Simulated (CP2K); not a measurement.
# C3H5ClSi (SMILES CC#C[SiH2]Cl) at MNDOD

Aim: the energy change on altering one bond length of C3H5ClSi at MNDOD, from 2 runs. 

The results are computed with CP2K 2026.2.

5 further runs of the same task are left out: 2 that didn't finish, 3 set aside as unsound or not needed.

## (1) The structure to begin with

C3H5ClSi: 10 atoms, total charge 0, spin state singlet. SMILES: `CC#C[SiH2]Cl`. The shape is that of a GFN2-xTB optimisation.

Bond lengths: C1–C2 1.444 Å, C2–C3 1.206 Å, C3–Si4 1.841 Å, Si4–Cl5 2.028 Å, C1–H6 1.090 Å, C1–H7 1.090 Å, C1–H8 1.090 Å, Si4–H9 1.462 Å, Si4–H10 1.461 Å. Some angles: C1–C2–C3 179.8°, C2–C3–Si4 179.2°, C3–Si4–Cl5 108.4°, C2–C1–H6 110.1°, C2–C1–H7 109.9°, C2–C1–H8 110.0°, C3–Si4–H9 109.8°, C3–Si4–H10 109.7°, Cl5–Si4–H9 108.1°, Cl5–Si4–H10 108.2°.

## (2) The energy at MNDOD

run.inp reads:

```
&GLOBAL
    PROJECT_NAME run
    RUN_TYPE ENERGY
    PRINT_LEVEL MEDIUM
&END

&FORCE_EVAL
    METHOD QUICKSTEP
    &DFT
        CHARGE 0
        MULTIPLICITY 1
        ! Quickstep
        &QS
            METHOD MNDOD
            EPS_DEFAULT 1.0E-10
            &SE
                &COULOMB
                    CUTOFF [angstrom] 50
                    RC_RANGE [angstrom] 0
                &END
                &EXCHANGE
                    CUTOFF [angstrom] 50
                    RC_RANGE [angstrom] 0
                &END
            &END
        &END
        ! cluster boundary conditions
        &POISSON
            PERIODIC NONE
            POISSON_SOLVER ANALYTIC
        &END
        &SCF
            SCF_GUESS ATOMIC
            EPS_SCF 1.0E-06
            MAX_SCF 150
            ADDED_MOS 2
            &DIAGONALIZATION
                ALGORITHM STANDARD
            &END
            &MIXING
                METHOD DIRECT_P_MIXING
                ALPHA 0.4
            &END
        &END
        &PRINT
            &MOMENTS
                PERIODIC F
                REFERENCE COM
                MAX_MOMENT 1
            &END
            &MO ON
                ENERGIES T
                OCCUPATION_NUMBERS T
                NDIGITS 6
                &EACH
                    QS_SCF 0
                &END
                ADD_LAST NUMERIC
            &END
            &HIRSHFELD OFF
            &END
        &END
    &END
    ! atoms, cell and kinds
    &SUBSYS
        ! vacuum box
        &CELL
            ABC [angstrom] 20.1 21.9 18.7
            PERIODIC NONE
        &END
        &COORD
            C     -0.797780    -2.109710     0.080020
            C     -0.254360    -0.772110     0.061510
            C      0.197950     0.345430     0.049480
            Si     0.874140     2.057630     0.008780
            Cl    -0.179220     3.130030    -1.352400
            H     -0.152570    -2.783170    -0.483960
            H     -1.791460    -2.113310    -0.367470
            H     -0.869030    -2.468710     1.106610
            H      0.701910     2.687930     1.316100
            H      2.270420     2.025990    -0.418670
        &END
        &TOPOLOGY
            &CENTER_COORDINATES
            &END
        &END
    &END
&END
```

Launch:

```
$ OMP_NUM_THREADS=1 cp2k.psmp run.inp > run.out
```

Log:

```text
CP2K| version string:                                       CP2K version 2026.2
[...]
 GLOBAL| Method name                                                        CP2K
[...]
 GLOBAL| Run type                                                         ENERGY
[...]
                             - Atoms:                                         10
[...]
                             - Spherical basis functions:                     35
[...]
 Number of electrons:                                                         28
[...]
     1 P_Mix/Diag. 0.40E+00    0.0     0.94085833       -22.6335430855 -2.26E+01
[...]
    16 DIIS/Diag.  0.27E-06    0.0     0.00000058       -29.6219184174 -5.06E-11
  *** SCF run converged in    16 steps ***
  Core-core repulsion energy [eV]:                           1649.21497222623384
  Core Hamiltonian energy [eV]:                             -1255.27742258630838
  Two-electron integral energy [eV]:                        -2399.98188452768318
  Electronic energy [eV]:                                   -2455.26836485015019
  Total energy [eV]:                                         -806.05339262391624
  Atomic reference energy [eV]:                               805.62915103778437
  Heat of formation [kcal/mol]:                                -9.78324416439789
[...]
 SE_DIPOLE| Moment [Debye]          0.32376663       1.51686522      -0.28020297
 SE_DIPOLE| Derivative [a.u.]       0.00000000       0.00000000       0.00000000
 ENERGY| Total FORCE_EVAL ( QS ) energy [hartree]            -29.621918417416545
[...]
```

It took 0.92 s on 1 thread of Intel Xeon 6975P-C (Granite Rapids), shared host; peak memory 0.18 GiB.

## (3) The distorted shape

calc.inp reads:

```
&GLOBAL
  PROJECT calc
  RUN_TYPE ENERGY
  PRINT_LEVEL MEDIUM
&END GLOBAL

&FORCE_EVAL
  METHOD QUICKSTEP
  &DFT
    # Quickstep
    &QS
      METHOD MNDOD
      EPS_DEFAULT 1.0E-10
      &SE
        &COULOMB
          CUTOFF [angstrom] 50
          RC_RANGE [angstrom] 0
        &END COULOMB
        &EXCHANGE
          CUTOFF [angstrom] 50
          RC_RANGE [angstrom] 0
        &END EXCHANGE
      &END SE
    &END QS
    &POISSON
      PERIODIC NONE
      POISSON_SOLVER ANALYTIC
    &END POISSON
    # SCF settings
    &SCF
      SCF_GUESS ATOMIC
      EPS_SCF 1.0E-06
      MAX_SCF 150
      ADDED_MOS 2
      &DIAGONALIZATION
        ALGORITHM STANDARD
      &END DIAGONALIZATION
      &MIXING
        METHOD DIRECT_P_MIXING
        ALPHA 0.4
      &END MIXING
    &END SCF
    &PRINT
      &MOMENTS
        PERIODIC F
        REFERENCE COM
        MAX_MOMENT 1
      &END MOMENTS
      &MO ON
        ENERGIES T
        OCCUPATION_NUMBERS T
        NDIGITS 6
        &EACH
          QS_SCF 0
        &END EACH
        ADD_LAST NUMERIC
      &END MO
      &HIRSHFELD OFF
      &END HIRSHFELD
    &END PRINT
  &END DFT
  &SUBSYS
    &CELL
      ABC 20 21.8 18.7
      PERIODIC NONE
    &END CELL
    &COORD
      C     -0.743437    -1.975948     0.078169
      C     -0.254360    -0.772110     0.061510
      C      0.197950     0.345430     0.049480
      Si     0.874140     2.057630     0.008780
      Cl    -0.179220     3.130030    -1.352400
      H     -0.098227    -2.649408    -0.485811
      H     -1.737117    -1.979548    -0.369321
      H     -0.814687    -2.334948     1.104759
      H      0.701910     2.687930     1.316100
      H      2.270420     2.025990    -0.418670
    &END COORD
    &TOPOLOGY
      &CENTER_COORDINATES
      &END CENTER_COORDINATES
    &END TOPOLOGY
  &END SUBSYS
&END FORCE_EVAL
```

Launch:

```
$ OMP_NUM_THREADS=1 cp2k.psmp -i calc.inp -o calc.out
```

Log:

```text
CP2K| version string:                                       CP2K version 2026.2
[...]
 GLOBAL| Method name                                                        CP2K
[...]
 GLOBAL| Run type                                                         ENERGY
[...]
                             - Atoms:                                         10
[...]
                             - Spherical basis functions:                     35
[...]
 Number of electrons:                                                         28
[...]
     1 P_Mix/Diag. 0.40E+00    0.0     0.92002717       -22.5013320645 -2.25E+01
[...]
    16 DIIS/Diag.  0.34E-06    0.0     0.00000052       -29.5950746857 -4.36E-12
  *** SCF run converged in    16 steps ***
  Core-core repulsion energy [eV]:                           1676.20926087392559
  Core Hamiltonian energy [eV]:                             -1258.25290289150189
  Two-electron integral energy [eV]:                        -2446.55859103836247
  Electronic energy [eV]:                                   -2481.53219841068312
  Total energy [eV]:                                         -805.32293753675754
  Atomic reference energy [eV]:                               805.62915103778437
  Heat of formation [kcal/mol]:                                 7.06145164667959
[...]
 SE_DIPOLE| Moment [Debye]          0.27707862       1.39825897      -0.27705150
 SE_DIPOLE| Derivative [a.u.]       0.00000000       0.00000000       0.00000000
 ENERGY| Total FORCE_EVAL ( QS ) energy [hartree]            -29.595074685726559
[...]
```

Wall time 0.88 s (1 thread of Intel Xeon 6975P-C (Granite Rapids), shared host); peak memory 0.18 GiB.

## (4) What came out

At MNDOD:

| quantity | value |
| --- | --- |
| first shape: total energy | -29.62192 Eh |
| first shape: dipole moment | 1.58 D |
| first shape: HOMO energy | -11.14 eV |
| first shape: LUMO energy | 0.78 eV |
| first shape: HOMO–LUMO gap | 11.91 eV |
| first shape: heat of formation | -9.8 kcal/mol |
| distorted shape: total energy | -29.59507 Eh |
| distorted shape: dipole moment | 1.45 D |
| distorted shape: HOMO energy | -10.98 eV |
| distorted shape: LUMO energy | 0.68 eV |
| distorted shape: HOMO–LUMO gap | 11.66 eV |
| distorted shape: heat of formation | 7.1 kcal/mol |
| energy change with the C1–C2 bond shortened from 1.444 to 1.299 Å | 0.730 eV |

With the C1–C2 bond shortened from 1.444 to 1.299 Å the energy rises by 0.73 eV (16.8 kcal/mol). The first shape isn't relaxed at this level, so the change isn't measured from a minimum.
